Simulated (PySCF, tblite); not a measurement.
**C₇H₆BrN: geometry, infrared bands and NMR shifts**

What infrared bands and NMR shifts should C₇H₆BrN (`[H]/N=C\c1ccc(Br)cc1`) show?

The runs use tblite 0.8.0 and PySCF 2.14.0, with density-fitted response routines of our own; the level of theory stands in each step. All values are computed, except where a source is named. Atoms are numbered from 0 throughout.

### 1 The molecule as given

15 atoms, charge 0, multiplicity 1; geometry from: force field or distance geometry start.

Bonds of the start (Å): N0–C1 1.30, C1–C2 1.45, C2–C3 1.38, C3–C4 1.39, C4–C5 1.38, C5–Br6 1.91, C5–C7 1.40, C7–C8 1.40, C8–C2 1.38, N0–H9 1.03, C1–H10 1.08, C3–H11 1.08, C4–H12 1.09, C7–H13 1.06, C8–H14 1.08.

### 2 Optimising the geometry with GFN2-xTB

Job settings and geometry (Å):

```
{"job": {"kind": "relax", "xc": "GFN2-xTB", "basis": "xTB"}, "charge": 0, "multiplicity": 1}
N      2.995300    -0.784600     0.031600
C      2.178000     0.191600     0.312800
C      0.746500     0.110800     0.131400
C      0.095600    -0.987500    -0.391800
C     -1.284800    -0.982900    -0.528600
C     -2.064300     0.109800    -0.196800
Br    -3.957500     0.076600    -0.430300
C     -1.398600     1.228200     0.324300
C     -0.010700     1.212100     0.477200
H      2.649000    -1.673600    -0.352700
H      2.633000     1.080700     0.726000
H      0.646600    -1.880500    -0.666200
H     -1.764600    -1.877100    -0.934600
H     -1.948900     2.093800     0.598200
H      0.480900     2.090700     0.877400
```

The run is started by

```
OMP_NUM_THREADS=1 python probes_run.py task.json out
```

One launch serves the whole session: the jobs run in the order shown.

The program printed:

```text
step      E/eV     max force
  0    -680.26989    3.774
  1    -680.36403    3.292
  2    -680.44056    0.501
  3    -680.46287    0.388
  4    -680.48093    0.313
  5    -680.48360    0.123
  6    -680.48545    0.119
  7    -680.48659    0.097
  8    -680.48776    0.077
  9    -680.48831    0.056
 10    -680.48865    0.043
 11    -680.48891    0.046
 12    -680.48914    0.040
 13    -680.48933    0.036
 14    -680.48954    0.045
 15    -680.48981    0.056
 16    -680.49006    0.045
 17    -680.49020    0.037
 18    -680.49028    0.037
 19    -680.49037    0.032
 20    -680.49048    0.036
 21    -680.49056    0.025
 22    -680.49060    0.015
 23    -680.49062    0.014
 24    -680.49065    0.014
 25    -680.49067    0.014
 26    -680.49068    0.008
```

Along the way:

```
step  energy from step 0 (eV)  largest force (eV/Å)
   0                   0.0000                3.7742
   1                  -0.0941                3.2915
   2                  -0.1707                0.5011
   3                  -0.1930                0.3877
   4                  -0.2110                0.3134
   5                  -0.2137                0.1232
   6                  -0.2156                0.1185
   7                  -0.2167                0.0971
   8                  -0.2179                0.0769
   9                  -0.2184                0.0564
  10                  -0.2188                0.0434
  11                  -0.2190                0.0461
  12                  -0.2192                0.0405
  13                  -0.2194                0.0363
  14                  -0.2197                0.0454
  15                  -0.2199                0.0560
  16                  -0.2202                0.0449
  17                  -0.2203                0.0370
  18                  -0.2204                0.0370
  19                  -0.2205                0.0316
  20                  -0.2206                0.0362
  21                  -0.2207                0.0250
  22                  -0.2207                0.0148
  23                  -0.2207                0.0140
  24                  -0.2208                0.0139
  25                  -0.2208                0.0140
  26                  -0.2208                0.0079
```

Close pairs (by a distance rule), those that changed most:

```
  bond  before (Å)  after (Å)  change (Å)
 N0–C1       1.304      1.258      -0.046
 C1–C2       1.445      1.469      +0.024
C7–H13       1.062      1.079      +0.018
 C5–C7       1.402      1.386      -0.016
 C7–C8       1.396      1.381      -0.016
 C2–C3       1.380      1.395      +0.016
 C2–C8       1.381      1.396      +0.015
C4–H12       1.093      1.079      -0.014
```

The end geometry stands in the next job.

### 3 Vibrational analysis with GFN2-xTB

Job settings and geometry (Å):

```
{"job": {"kind": "ir", "xc": "GFN2-xTB", "basis": "xTB"}, "charge": 0, "multiplicity": 1}
N      3.047126    -0.751120     0.051180
C      2.191188     0.135716     0.301510
C      0.733420     0.103560     0.123699
C      0.073359    -1.012986    -0.390896
C     -1.297978    -1.015528    -0.549329
C     -2.021504     0.110418    -0.189511
Br    -3.912599     0.115195    -0.404476
C     -1.392317     1.233332     0.324517
C     -0.020268     1.223588     0.477480
H      2.679836    -1.621482    -0.331641
H      2.580805     1.065547     0.710011
H      0.632933    -1.893660    -0.672805
H     -1.803390    -1.881531    -0.948399
H     -1.971609     2.101379     0.599418
H      0.476586     2.095561     0.877331
```

The program printed:

```text
mode    cm-1     km/mol
  1      34.7      1.03
  2     100.2      3.55
  3     164.8      4.96
  4     250.3      0.74
  5     265.7      1.07
  6     291.9      0.47
  7     366.3      0.00
  8     443.0      0.34
  9     489.6      2.85
 10     594.8      1.29
 11     617.4      3.85
 12     643.1      3.47
 13     752.6     58.42
 14     808.3     22.09
 15     827.7      0.88
 16     861.3      0.02
 17     909.3      0.14
 18     920.5      0.02
 19     988.4     13.74
 20    1071.3     39.27
 21    1092.8      9.79
 22    1132.7     23.11
 23    1171.4     93.48
 24    1191.5      4.72
 25    1220.2     33.46
 26    1265.0     14.33
 27    1322.7     25.00
 28    1358.4     59.56
 29    1402.8      4.45
 30    1454.4      6.61
 31    1567.7     17.02
 32    1574.3    133.41
 33    1704.7    207.28
 34    2995.2     41.35
 35    3073.0     15.45
 36    3082.3     18.31
 37    3100.3     10.16
 38    3101.3     13.46
 39    3316.7     18.13
```

The strongest bands and the atoms that carry them (share of the mass-weighted mode):

```
cm⁻¹  km/mol                                  atoms
 753    58.4   C1 19 %, H9 13 %, H14 11 %, H11 10 %
1071    39.3                      H10 49 %, H9 43 %
1171    93.5  H9 34 %, H14 20 %, H10 18 %, H13 15 %
1220    33.5            C2 32 %, H13 18 %, H12 16 %
1358    59.6                      H10 52 %, H9 14 %
1574   133.4     C8 27 %, C4 21 %, C3 19 %, C7 15 %
1705   207.3                       C1 58 %, N0 38 %
2995    41.4                               H10 93 %
```

### 4 Shielding tensors: PBE0/pcSseg-1

Same as in step 3 but for these lines:

```diff
@@ -1,2 +1,2 @@
-{"job": {"kind": "ir", "xc": "GFN2-xTB", "basis": "xTB"}, "charge": 0, "multiplicity": 1}
+{"job": {"kind": "nmr", "xc": "PBE0", "basis": "pcSseg-1"}, "charge": 0, "multiplicity": 1}
 N      3.047126    -0.751120     0.051180
```

With the program's defaults for keys left out, this is: GIAO PBE0/pcSseg-1 NMR shielding, non-relativistic, gas phase.

The program printed:

```text
coarse grid: 63544 points
cycle   1  E = -2898.1905414469  dE =  4.005e-01  |g| = 8.026e-01  |ddm| = 4.194e+00
cycle   2  E = -2898.1436759232  dE =  4.687e-02  |g| = 7.343e-01  |ddm| = 1.401e+00
cycle   3  E = -2898.2241459998  dE = -8.047e-02  |g| = 3.186e-01  |ddm| = 1.071e+00
cycle   4  E = -2898.2460743348  dE = -2.193e-02  |g| = 7.151e-02  |ddm| = 3.447e-01
cycle   5  E = -2898.2470466217  dE = -9.723e-04  |g| = 1.566e-02  |ddm| = 1.005e-01
cycle   6  E = -2898.2471097615  dE = -6.314e-05  |g| = 5.638e-03  |ddm| = 2.535e-02
cycle   7  E = -2898.2471169295  dE = -7.168e-06  |g| = 2.238e-03  |ddm| = 7.538e-03
final grid: 134760 points
cycle   8  E = -2898.2471384250  dE =  3.430e-06  |g| = 4.215e-03  |ddm| = 7.402e-03
cycle   9  E = -2898.2471246714  dE =  1.375e-05  |g| = 8.247e-03  |ddm| = 1.279e-02
cycle  10  E = -2898.2471432720  dE = -1.860e-05  |g| = 4.459e-04  |ddm| = 8.494e-03
cycle  11  E = -2898.2471433247  dE = -5.269e-08  |g| = 6.701e-05  |ddm| = 5.777e-04
cycle  12  E = -2898.2471433257  dE = -9.777e-10  |g| = 2.632e-05  |ddm| = 8.971e-05
converged SCF energy = -2898.2471433257

GIAO shielding tensors (ppm)
atom      isotropic    diamagn.    paramagn.     s11        s22        s33       span
  0 N      -75.498     323.815    -399.312   -400.825    -94.851    269.182    670.008
  1 C       17.100     245.585    -228.485    -91.840     32.115    111.025    202.865
  2 C       50.672     261.595    -210.923    -43.435     21.230    174.221    217.656
  3 C       58.078     252.912    -194.835    -47.447     37.190    184.490    231.937
  4 C       48.701     249.002    -200.301    -52.818     43.670    155.251    208.069
  5 C       37.866     256.062    -218.197    -55.837     48.345    121.089    176.926
  6 Br    1970.959    3120.549   -1149.591   1507.570   1524.956   2880.351   1372.781
  7 C       47.790     249.243    -201.453    -54.608     43.313    154.665    209.273
  8 C       49.333     251.712    -202.379    -47.622     30.343    165.278    212.899
  9 H       19.886      35.681     -15.795     10.560     21.846     27.251     16.691
 10 H       23.305      28.534      -5.229     20.083     22.647     27.185      7.102
 11 H       23.890      33.721      -9.831     19.576     24.025     28.067      8.491
 12 H       23.827      30.212      -6.385     18.671     22.891     29.919     11.248
 13 H       23.849      29.995      -6.145     19.011     22.709     29.828     10.817
 14 H       24.201      32.253      -8.052     20.990     24.310     27.303      6.313
```

Wall time 36 s (1 thread of Arm Neoverse V2, shared host); peak memory 0.85 GiB.

Shifts follow as δ = σ(reference) − σ, with reference shieldings (ppm) from runs at the same level and on the same kind of geometry: ¹H TMS 31.72, ¹³C TMS 186.9, ¹⁵N NH3 267.7, ⁷⁹Br HBr 2622. The references are single molecules in the gas phase, so shifts against H2O, NH3, PH3, H3PO4 or CFCl3 are not on the usual liquid scales and can be off by tens of ppm. Atoms listed in one row are averaged.

```
   atoms                      environment  σ (ppm)  δ (ppm)  δ scaled to CDCl3
      C1                       C=N carbon     17.1    169.8              163.8
      C5  aromatic carbon bearing bromine     37.9    149.1              128.7
  C4, C7                      aromatic CH     48.2    138.7              133.4
      C2      substituted aromatic carbon     50.7    136.3              131.1
  C3, C8                      aromatic CH     53.7    133.2              128.1
      H9    hydrogen on an imine nitrogen    19.89    11.83                  –
     H10         hydrogen on a C=N carbon    23.30     8.41               8.04
H12, H13       hydrogen on an aromatic CH    23.84     7.88               7.53
H11, H14       hydrogen on an aromatic CH    24.05     7.67               7.34
      N0                   imine nitrogen    -75.5    343.2                  –
     Br6              bromine bonded to C     1971      651                  –
```

The scaled column applies a straight-line fit of computed shieldings to shifts measured in CDCl3, with any fitted terms for Cl, Br or S neighbours (root-mean-square error 0.16 ppm for H, 1.9 ppm for C).

Charges from the same density, by scheme (e):

```
 atoms  Mulliken    IAO  Hirshfeld  ESP fit
    N0     -0.34  -0.42      -0.23    -0.76
    C1      0.17   0.04       0.04     0.35
    C2     -0.26  -0.04      -0.01     0.08
C3, C8     -0.02  -0.13      -0.03    -0.32
C4, C7      0.08  -0.15      -0.05     0.24
    C5     -0.25  -0.05       0.01    -0.41
   Br6     -0.08   0.01      -0.01     0.00
```

Mayer bond orders: N0–C1 2.04, C1–C2 1.02, C2–C3 1.36, C3–C4 1.48, C4–C5 1.34, C5–Br6 1.07, C5–C7 1.36, C7–C8 1.44, C8–C2 1.36.

Ring of atoms C2, C3, C4, C5, C7, C8: NICS(0) -8.3, NICS(1) -10.8, NICS(1)zz -25.8 ppm (means of both faces).

### 5 Summary of results

| quantity | value |
| --- | --- |
| strongest single infrared mode (GFN2-xTB) | 1705 cm⁻¹, 207 km/mol |
| zero-point energy (GFN2-xTB) | 67.9 kcal/mol |
| ¹³C shifts against TMS (PBE0/pcSseg-1, means over atoms taken as alike) | 169.8, 149.1, 138.7, 136.3, 133.2 ppm |
| ¹H shifts against TMS (PBE0/pcSseg-1, means over atoms taken as alike) | 11.83, 8.41, 7.88, 7.67 ppm |
| ¹⁵N shifts against NH3 (PBE0/pcSseg-1) | 343.2 ppm |
| ⁷⁹Br shifts against HBr (PBE0/pcSseg-1) | 651 ppm |

In words: Over 26 steps the energy fell by 0.221 eV; of the close pairs, N0–C1 changed most, 1.304 to 1.258 Å. No mode is imaginary among the 39: a minimum at this level. The strongest single mode, at 1705 cm⁻¹, moves mainly C1 and N0. GFN2-xTB is a fitted tight-binding method: band positions and strengths are rough. Its intensities can rank the bands wrongly. C5 stands next to heavy halogen, whose spin-orbit shielding this run leaves out, so the computed shift lies too far downfield, most of all for carbon beside Br or I. At PBE0/pcSseg-1: Shielding is most anisotropic at Br6 (span 1373 ppm, paramagnetic term -1150 ppm). NICS(1)zz of -26 ppm above the planar ring from C2 marks a diatropic (aromatic) ring current. Spin-orbit coupling is left out, which matters for shieldings and couplings at and beside the heavy atoms.
